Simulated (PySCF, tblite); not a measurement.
# C4H11GeOSiSr+, a cluster of ions: infrared bands, NMR shifts and interaction energy

Aim: the infrared bands, NMR shifts and interaction energy of `C=[CH][GeH-][O][SiH](C)C` with `[Sr+2]`.

Computed with tblite 0.8.0 and PySCF 2.14.0; each step states its level. No surroundings beyond the atoms listed, unless a continuum is named. Atoms count from 0, parts from 1.

1 further run of the same task is left out (for a known fault of the program).

### 1 The system as given

19 atoms, charge 1, multiplicity 1; geometry: rigid parts in contact. Parts: 1 = atoms 0–17, `C=[CH][GeH-][O][SiH](C)C`, charge -1; 2 = atom 18, `[Sr+2]`, charge 2.

### 2 Docking the parts with GFN2-xTB

The job: settings as JSON, then the geometry in Å.

```
{"job": {"kind": "dock", "xc": "GFN2-xTB", "basis": "xTB"}, "charge": 1, "multiplicity": 1, "parts": [{"atoms": "0-17", "charge": -1, "multiplicity": 1}, {"atoms": "18-18", "charge": 2, "multiplicity": 1}]}
C      1.596829    -0.150301    -3.197065
C      1.167803    -0.608343    -2.032088
Ge     2.339599    -1.019478    -0.421251
O      0.906653    -0.522845     0.914243
Si    -0.617048    -0.181152     1.038070
C     -1.097576    -0.029462     2.881884
C     -1.100869     1.490185     0.237263
H      0.951742     0.071999    -4.047733
H      2.650854     0.028936    -3.377617
H      0.096888    -0.757848    -1.913042
H      1.835396    -2.644460    -0.538674
H     -1.558511    -1.182396     0.469145
H     -0.512905     0.733685     3.387033
H     -0.932928    -0.966331     3.404826
H     -2.147076     0.231629     2.991467
H     -2.164224     1.700245     0.331224
H     -0.560918     2.317276     0.692658
H     -0.853708     1.488662    -0.820343
Sr     5.035185    -0.833349     1.170561
```

With the program's defaults for keys left out, this is: GFN2-xTB search for minima from random contacts, gas phase.

On the command line:

```console
> OMP_NUM_THREADS=1 python cluster_run.py task.json out
```

This one command runs all jobs of the session in turn.

Standard output:

```text
step      E/eV     max force
  0    -598.74637    3.060
  1    -598.97341    2.162
  2    -599.22217    1.624
  3    -599.31372    1.982
  4    -599.38073    1.030
  5    -599.43463    0.754
  6    -599.52737    1.073
  7    -599.57322    0.775
  8    -599.65011    0.945
  9    -599.69976    1.017
 10    -599.76490    0.699
 11    -599.78498    0.426
 12    -599.80316    0.242
 13    -599.81092    0.289
 14    -599.82238    0.311
 15    -599.82987    0.200
 16    -599.83794    0.234
 17    -599.84593    0.237
 18    -599.85580    0.256
 19    -599.86761    0.295
 20    -599.88232    0.358
 21    -599.89944    0.335
 22    -599.91601    0.346
 23    -599.92780    0.226
 24    -599.93518    0.255
 25    -599.94314    0.260
 26    -599.95048    0.215
 27    -599.95721    0.263
 28    -599.96415    0.254
 29    -599.97256    0.186
 30    -599.98194    0.277
 31    -599.99177    0.324
 32    -600.00230    0.281
 33    -600.01330    0.242
 34    -600.02426    0.234
 35    -600.03668    0.407
 36    -600.05141    0.428
 37    -600.06654    0.544
 38    -600.07589    0.280
 39    -600.09028    0.271
 40    -600.09971    0.254
 41    -600.10706    0.199
 42    -600.11253    0.188
 43    -600.11824    0.209
 44    -600.12169    0.167
 45    -600.12457    0.135
 46    -600.12702    0.150
 47    -600.13001    0.168
 48    -600.13345    0.245
 49    -600.13723    0.249
 50    -600.14045    0.166
 51    -600.14269    0.134
 52    -600.14451    0.162
 53    -600.14669    0.183
 54    -600.14993    0.222
 55    -600.15472    0.217
 56    -600.15979    0.150
 57    -600.16377    0.135
 58    -600.16685    0.130
 59    -600.16987    0.136
 60    -600.17364    0.131
 61    -600.17741    0.122
 62    -600.18073    0.140
 63    -600.18436    0.157
 64    -600.18938    0.199
 65    -600.19689    0.246
 66    -600.20565    0.291
 67    -600.21609    0.290
 68    -600.22464    0.299
 69    -600.23608    0.219
 70    -600.24571    0.215
 71    -600.25873    0.232
 72    -600.26715    0.281
 73    -600.27847    0.380
 74    -600.30187    0.497
 75    -600.33222    0.444
 76    -600.37365    0.262
 77    -600.39450    0.516
 78    -600.40467    0.298
 79    -600.42008    0.404
 80    -600.43650    0.150
 81    -600.43972    0.165
 82    -600.44213    0.095
 83    -600.44448    0.117
 84    -600.44707    0.102
 85    -600.44858    0.096
 86    -600.44972    0.096
 87    -600.45122    0.082
 88    -600.45303    0.101
 89    -600.45469    0.094
 90    -600.45604    0.073
 91    -600.45730    0.085
 92    -600.45874    0.078
 93    -600.46033    0.100
 94    -600.46198    0.101
 95    -600.46376    0.117
 96    -600.46573    0.137
 97    -600.46775    0.127
 98    -600.46963    0.102
 99    -600.47147    0.103
100    -600.47375    0.131
101    -600.47703    0.159
102    -600.48136    0.214
103    -600.48576    0.218
104    -600.48986    0.152
105    -600.49259    0.164
106    -600.49505    0.114
107    -600.49721    0.115
108    -600.49953    0.106
109    -600.50117    0.143
110    -600.50286    0.162
111    -600.50460    0.140
112    -600.50652    0.109
113    -600.50796    0.093
114    -600.50921    0.082
115    -600.51027    0.074
116    -600.51176    0.107
117    -600.51307    0.092
118    -600.51421    0.065
119    -600.51520    0.068
120    -600.51632    0.085
121    -600.51758    0.113
122    -600.51896    0.122
123    -600.52019    0.073
124    -600.52127    0.066
125    -600.52205    0.061
126    -600.52271    0.083
127    -600.52343    0.090
128    -600.52423    0.069
129    -600.52500    0.049
130    -600.52563    0.049
131    -600.52614    0.053
132    -600.52668    0.060
133    -600.52737    0.071
134    -600.52816    0.066
135    -600.52889    0.065
136    -600.52940    0.050
137    -600.52989    0.061
138    -600.53036    0.060
139    -600.53080    0.070
140    -600.53114    0.047
141    -600.53143    0.037
142    -600.53165    0.036
143    -600.53185    0.038
144    -600.53202    0.033
145    -600.53218    0.039
146    -600.53236    0.029
147    -600.53256    0.034
148    -600.53276    0.031
149    -600.53294    0.032
150    -600.53312    0.035
151    -600.53332    0.035
152    -600.53356    0.038
153    -600.53379    0.031
154    -600.53399    0.031
155    -600.53417    0.032
156    -600.53434    0.032
157    -600.53450    0.029
158    -600.53464    0.029
159    -600.53478    0.029
160    -600.53490    0.035
161    -600.53502    0.033
162    -600.53517    0.030
163    -600.53535    0.037
164    -600.53554    0.041
165    -600.53570    0.029
166    -600.53581    0.020
167    -600.53589    0.018
168    -600.53596    0.023
169    -600.53605    0.024
170    -600.53617    0.025
171    -600.53630    0.025
172    -600.53644    0.031
173    -600.53656    0.027
174    -600.53667    0.027
175    -600.53677    0.030
176    -600.53686    0.023
177    -600.53692    0.013

distinct minima (kcal/mol above the one taken): 0.00
binding energy -683.595 kcal/mol
```

Relaxation path:

```tsv
step	energy from step 0 (eV)	largest force (eV/Å)
0	0.0000	3.0605
7	-0.8269	0.7755
14	-1.0760	0.3107
21	-1.1531	0.3349
28	-1.2178	0.2530
35	-1.2903	0.4071
42	-1.3662	0.1880
49	-1.3909	0.2493
56	-1.4134	0.1505
63	-1.4380	0.1564
70	-1.4993	0.2153
77	-1.6481	0.5163
84	-1.7007	0.1013
91	-1.7109	0.0848
98	-1.7233	0.1016
105	-1.7462	0.1642
112	-1.7602	0.1087
119	-1.7688	0.0680
126	-1.7763	0.0830
133	-1.7810	0.0714
140	-1.7848	0.0463
147	-1.7862	0.0336
154	-1.7876	0.0306
161	-1.7887	0.0333
168	-1.7896	0.0229
175	-1.7904	0.0306
177	-1.7906	0.0126
```

Distances of close pairs at the start and the end, largest changes first:

```tsv
bond	before (Å)	after (Å)	change (Å)
Ge2–Sr18	3.136	2.841	-0.295
Ge2–O3	2.021	1.759	-0.262
Ge2–H10	1.705	1.557	-0.148
O3–Si4	1.566	1.646	+0.079
C1–Ge2	2.034	1.992	-0.042
Si4–H11	1.487	1.457	-0.031
C5–H12	1.086	1.103	+0.017
C0–H8	1.084	1.099	+0.015
```

Contacts between the parts in the structure taken on (a selection, picked against the atoms' radii; other short pairs can be missing):

```tsv
atoms	distance (Å)	kind (by distance and angle)	angle (°)
Ge2···Sr18	2.84	bonding distance	–
```

### 3 Infrared spectrum: GFN2-xTB

The job: settings as JSON, then the geometry in Å.

```
{"job": {"kind": "ir", "xc": "GFN2-xTB", "basis": "xTB"}, "charge": 1, "multiplicity": 1, "parts": [{"atoms": "0-17", "charge": -1, "multiplicity": 1}, {"atoms": "18-18", "charge": 2, "multiplicity": 1}]}
C      1.748669     0.017050    -2.901430
C      1.321318    -1.067416    -2.283252
Ge     1.512356    -1.362003    -0.322482
O     -0.118541    -1.302059     0.334475
Si    -1.136210    -0.212511     1.031305
C     -0.615995    -0.085208     2.862809
C     -0.827226     1.495899     0.212420
H      1.619090     0.173318    -3.962814
H      2.263156     0.820874    -2.355927
H      0.808008    -1.848617    -2.833308
H      1.805453    -2.862025    -0.023880
H     -2.455811    -0.771410     0.770792
H      0.455930     0.148934     2.974159
H     -0.794416    -1.027946     3.371710
H     -1.182825     0.675266     3.389487
H     -1.752536     2.056278     0.135554
H     -0.130509     2.124623     0.788524
H     -0.438507     1.371367    -0.802002
Sr     2.953780     0.822235     0.784423
```

Level: GFN2-xTB harmonic vibrations, gas phase.

Standard output:

```text
mode    cm-1     km/mol
  1      27.7      0.32
  2      61.7      5.33
  3      70.5      0.70
  4      77.8      1.31
  5      86.6      5.39
  6      95.1      1.51
  7     110.3      5.43
  8     135.2      5.40
  9     150.4      0.08
 10     156.2      4.33
 11     196.5      1.44
 12     237.7     15.04
 13     271.1     31.34
 14     310.7      0.32
 15     411.9     71.90
 16     458.5     50.29
 17     504.2     40.13
 18     554.5    198.66
 19     574.7     65.91
 20     614.4    164.72
 21     647.5     21.97
 22     676.9     53.06
 23     723.2     25.47
 24     770.7      5.36
 25     809.2    128.24
 26     815.9    125.31
 27     827.5     10.54
 28     863.2    579.74
 29     903.1      5.31
 30     950.7     24.72
 31     963.7     39.56
 32    1167.9     37.11
 33    1350.7     23.76
 34    1356.3     22.88
 35    1365.5      9.12
 36    1434.8      9.80
 37    1440.1      1.54
 38    1468.1      5.94
 39    1473.2      5.75
 40    1593.6    186.92
 41    1644.8     25.99
 42    2302.8    211.96
 43    2812.9     41.62
 44    2831.3     46.47
 45    2850.3     50.83
 46    2952.1     44.90
 47    3001.4      1.56
 48    3045.0      5.70
 49    3058.3      5.33
 50    3067.2      5.14
 51    3069.8      1.53
```

The strongest bands and the atoms that carry them:

```tsv
cm⁻¹	km/mol	atoms
554	198.7	H10 63 %, C1 16 %
614	164.7	H10 38 %, H11 28 %
809	128.2	H13 31 %, H12 24 %, C5 13 %
863	579.7	O3 50 %, Si4 30 %
1594	186.9	H10 95 %
2303	212.0	H11 97 %
```

Strongest bands of the parts alone (cm⁻¹, km/mol): part 1: 1039 (658), 1053 (1214), 1119 (756). Tight-binding stretches of bonds to Ge, As and heavier atoms can be hundreds of cm⁻¹ off.

On forming the cluster at 298.15 K and 1 atm (harmonic, kcal/mol): zero-point energy +0.50, all enthalpy terms beyond the electronic energy +0.02, −TΔS +9.12.

### 4 NMR shieldings: PBE0/def2-SVP+pcSseg-1

Settings changed since step 3:

```diff
@@ -1,2 +1,2 @@
-{"job": {"kind": "ir", "xc": "GFN2-xTB", "basis": "xTB"}, "charge": 1, "multiplicity": 1, "parts": [{"atoms": "0-17", "charge": -1, "multiplicity": 1}, {"atoms": "18-18", "charge": 2, "multiplicity": 1}]}
+{"job": {"kind": "nmr", "xc": "PBE0", "basis": {"default": "pcSseg-1", "Sr": "def2-SVP"}}, "charge": 1, "multiplicity": 1, "parts": [{"atoms": "0-17", "charge": -1, "multiplicity": 1}, {"atoms": "18-18", "charge": 2, "multiplicity": 1}]}
 C      1.748669     0.017050    -2.901430
```

With the program's defaults for keys left out, this is: GIAO PBE0/pcSseg-1 Sr:def2-SVP NMR shielding, scalar relativity only through core potentials, gas phase.

Standard output:

```text
coarse grid: 75008 points
cycle   1  E = -2629.2698211457  dE = -1.083e+01  |g| = 2.014e+00  |ddm| = 5.797e+00
cycle   2  E = -2605.8396721932  dE =  2.343e+01  |g| = 5.481e+00  |ddm| = 1.041e+01
cycle   3  E = -2629.8438496571  dE = -2.400e+01  |g| = 1.390e+00  |ddm| = 9.778e+00
cycle   4  E = -2630.3091828248  dE = -4.653e-01  |g| = 4.404e-01  |ddm| = 1.786e+00
cycle   5  E = -2630.3597452968  dE = -5.056e-02  |g| = 2.502e-01  |ddm| = 1.351e+00
cycle   6  E = -2630.3721312168  dE = -1.239e-02  |g| = 9.131e-02  |ddm| = 2.769e-01
cycle   7  E = -2630.3736986383  dE = -1.567e-03  |g| = 1.529e-02  |ddm| = 8.927e-02
cycle   8  E = -2630.3737405391  dE = -4.190e-05  |g| = 1.002e-02  |ddm| = 2.631e-02
cycle   9  E = -2630.3737637326  dE = -2.319e-05  |g| = 3.402e-03  |ddm| = 1.053e-02
cycle  10  E = -2630.3737661364  dE = -2.404e-06  |g| = 9.124e-04  |ddm| = 4.198e-03
final grid: 154144 points
cycle  11  E = -2630.3736201054  dE = -1.920e-07  |g| = 1.303e-03  |ddm| = 5.256e-03
cycle  12  E = -2630.3736193468  dE =  7.586e-07  |g| = 2.143e-03  |ddm| = 3.985e-03
cycle  13  E = -2630.3736205569  dE = -1.210e-06  |g| = 2.540e-04  |ddm| = 2.408e-03
cycle  14  E = -2630.3736205743  dE = -1.736e-08  |g| = 3.554e-05  |ddm| = 2.833e-04
cycle  15  E = -2630.3736205746  dE = -3.424e-10  |g| = 1.767e-05  |ddm| = 5.930e-05
converged SCF energy = -2630.3736205746

GIAO shielding tensors (ppm)
atom      isotropic    diamagn.    paramagn.     s11        s22        s33       span
  0 C       47.440     256.855    -209.415    -68.441     66.838    143.924    212.365
  1 C       25.035     261.356    -236.321    -98.912      4.059    169.958    268.871
  2 Ge    1345.928    2755.446   -1409.518   1257.080   1351.570   1429.134    172.053
  3 O      254.857     407.244    -152.387    129.619    294.529    340.424    210.805
  4 Si     349.170     881.855    -532.685    318.871    336.036    392.602     73.731
  5 C      179.725     255.300     -75.575    169.967    181.548    187.661     17.694
  6 C      182.298     260.257     -77.959    172.613    182.594    191.687     19.074
  7 H       24.916      27.895      -2.980     22.526     23.672     28.549      6.023
  8 H       25.859      33.931      -8.072     22.254     25.999     29.323      7.070
  9 H       23.558      30.288      -6.730     19.994     23.419     27.259      7.265
 10 H       25.186      27.640      -2.454     19.001     20.902     35.654     16.654
 11 H       26.057      30.025      -3.968     22.231     23.690     32.251     10.020
 12 H       32.215      33.976      -1.761     28.483     31.630     36.530      8.047
 13 H       30.415      29.112       1.303     26.434     27.020     37.790     11.356
 14 H       31.149      29.231       1.918     26.979     28.279     38.189     11.211
 15 H       30.561      31.127      -0.566     26.596     26.826     38.262     11.665
 16 H       32.173      34.933      -2.761     29.692     30.665     36.161      6.469
 17 H       30.723      36.154      -5.431     25.687     29.407     37.075     11.388
 18 Sr         nan         nan         nan        nan        nan        nan        nan

== part 1 alone, relaxed ==
coarse grid: 66920 points
cycle   1  E = -2599.6720501352  dE = -3.985e-01  |g| = 1.265e+00  |ddm| = 3.816e+00
cycle   2  E = -2599.0381304311  dE =  6.339e-01  |g| = 2.099e+00  |ddm| = 3.634e+00
cycle   3  E = -2599.8822715306  dE = -8.441e-01  |g| = 4.561e-01  |ddm| = 3.069e+00
cycle   4  E = -2599.9205848522  dE = -3.831e-02  |g| = 9.972e-02  |ddm| = 4.343e-01
cycle   5  E = -2599.9223810437  dE = -1.796e-03  |g| = 2.585e-02  |ddm| = 1.219e-01
cycle   6  E = -2599.9225375885  dE = -1.565e-04  |g| = 1.098e-02  |ddm| = 3.626e-02
cycle   7  E = -2599.9225661877  dE = -2.860e-05  |g| = 3.044e-03  |ddm| = 1.135e-02
cycle   8  E = -2599.9225687405  dE = -2.553e-06  |g| = 5.788e-04  |ddm| = 3.864e-03
final grid: 140096 points
cycle   9  E = -2599.9226008017  dE = -6.583e-09  |g| = 7.601e-04  |ddm| = 2.291e-03
cycle  10  E = -2599.9226006450  dE =  1.567e-07  |g| = 1.145e-03  |ddm| = 1.550e-03
cycle  11  E = -2599.9226009347  dE = -2.897e-07  |g| = 1.774e-04  |ddm| = 9.738e-04
cycle  12  E = -2599.9226009412  dE = -6.557e-09  |g| = 1.459e-05  |ddm| = 1.574e-04
cycle  13  E = -2599.9226009413  dE = -5.093e-11  |g| = 5.821e-06  |ddm| = 2.404e-05
converged SCF energy = -2599.9226009413

GIAO shielding tensors (ppm)
atom      isotropic    diamagn.    paramagn.     s11        s22        s33       span
  0 C       70.424     253.349    -182.925    -44.267     95.034    160.504    204.772
  1 C        0.052     258.774    -258.721   -149.359     -8.482    157.997    307.356
  2 Ge    1293.400    2751.740   -1458.340    840.255   1462.336   1577.610    737.355
  3 O      293.264     399.554    -106.290    246.568    278.729    354.496    107.928
  4 Si     383.068     880.392    -497.324    329.496    353.179    466.530    137.035
  5 C      182.984     253.755     -70.771    172.074    184.268    192.611     20.537
  6 C      182.235     257.006     -74.771    171.840    183.175    191.690     19.850
  7 H       25.997      31.166      -5.169     22.114     24.964     30.914      8.801
  8 H       26.408      31.384      -4.976     23.983     25.351     29.891      5.908
  9 H       22.854      35.555     -12.700     15.574     25.216     27.773     12.199
 10 H       24.426      27.633      -3.207     18.887     23.312     31.079     12.192
 11 H       26.299      31.589      -5.290     23.532     24.743     30.622      7.090
 12 H       31.981      31.645       0.336     28.704     30.056     37.182      8.479
 13 H       31.824      30.818       1.006     27.868     29.512     38.093     10.225
 14 H       32.671      31.147       1.523     28.601     30.404     39.007     10.405
 15 H       32.653      32.739      -0.086     28.660     30.125     39.173     10.513
 16 H       32.063      33.491      -1.427     29.425     29.620     37.146      7.721
 17 H       31.476      34.999      -3.523     26.555     30.254     37.619     11.064

== part 2 alone, relaxed ==
coarse grid: 8088 points
cycle   1  E = -29.3739100941  dE = -1.040e+01  |g| = 1.479e+00  |ddm| = 3.145e+00
cycle   2  E = -30.0399579128  dE = -6.660e-01  |g| = 2.093e-01  |ddm| = 2.465e+00
cycle   3  E = -30.0559555650  dE = -1.600e-02  |g| = 1.011e-02  |ddm| = 4.095e-01
cycle   4  E = -30.0559912921  dE = -3.573e-05  |g| = 9.698e-05  |ddm| = 1.956e-02
cycle   5  E = -30.0559912956  dE = -3.498e-09  |g| = 1.692e-06  |ddm| = 1.844e-04
final grid: 14048 points
cycle   6  E = -30.0559913126  dE = -1.315e-12  |g| = 2.263e-07  |ddm| = 3.898e-06
converged SCF energy = -30.0559913126

GIAO shielding tensors (ppm)
atom      isotropic    diamagn.    paramagn.     s11        s22        s33       span
  0 Sr         nan         nan         nan        nan        nan        nan        nan
```

It took 3.5 min on 1 thread of Intel Xeon at 2.70GHz, shared host; peak memory 1.1 GiB.

The references, computed at this level on geometries of the same kind, shield at (ppm): $^{1}$H TMS 31.72, $^{13}$C TMS 186.9, $^{29}$Si TMS 349.2, $^{17}$O H2O 336.1, $^{73}$Ge GeMe4 1331. Their shielding less the atom's gives the shift. The references are single molecules in the gas phase, so shifts against H2O, NH3, PH3, H3PO4 or CFCl3 are not on the usual liquid scales and can be off by tens of ppm.

```tsv
atoms	environment	σ (ppm)	δ (ppm)
C1	carbon bonded to C, Ge, H	25.0	161.9
C0	carbon bonded to C, 2 H	47.4	139.5
C5	carbon bonded to Si, 3 H	179.7	7.2
C6	carbon bonded to Si, 3 H	182.3	4.6
H9	hydrogen on a carbon bonded to C, Ge	23.56	8.16
H7	hydrogen on a carbon bonded to C	24.92	6.80
H10		25.19	6.53
H8	hydrogen on a carbon bonded to C	25.86	5.86
H11	hydrogen on a silicon bonded to 2 C, O	26.06	5.66
H13	hydrogen on a carbon bonded to Si	30.41	1.30
H15	hydrogen on a carbon bonded to Si	30.56	1.16
H17	hydrogen on a carbon bonded to Si	30.72	0.99
H14	hydrogen on a carbon bonded to Si	31.15	0.57
H16	hydrogen on a carbon bonded to Si	32.17	-0.46
H12	hydrogen on a carbon bonded to Si	32.21	-0.50
Ge2		1346	-15
O3	oxygen bonded to Ge, Si	254.9	81.2
Si4	silicon bonded to 2 C, O, H	349.2	0.0
```

Atoms past Kr carry core potentials, so their printed shieldings have no meaning and are left out of the table.

The run also stored atomic charges by several schemes (e):

```tsv
atoms	Mulliken	ESP fit
C0	-0.15	-0.61
C1	-0.45	0.05
Ge2	0.53	-0.31
O3	-0.83	-0.38
Si4	0.99	0.91
C5	-0.64	-0.80
C6	-0.73	-0.68
Sr18	1.04	1.26
```

Mayer bond orders: C0–C1 1.93, C1–Ge2 0.87, Ge2–O3 0.73, O3–Si4 0.94, Si4–C5 0.94, Si4–C6 0.88.

With diffuse functions Mulliken charges and Mayer bond orders lose their meaning; the other schemes are steadier.

What binding changes (parts relaxed alone, same level, their own basis):

```tsv
atom	σ alone (ppm)	σ in the cluster	shift on binding (ppm)
Ge2	1293.40	1345.93	-52.53
O3	293.26	254.86	+38.41
Si4	383.07	349.17	+33.90
C1	0.05	25.04	-24.98
C0	70.42	47.44	+22.98
H15	32.65	30.56	+2.09
H14	32.67	31.15	+1.52
H13	31.82	30.41	+1.41
H7	26.00	24.92	+1.08
```

[end of part 1 of 2]
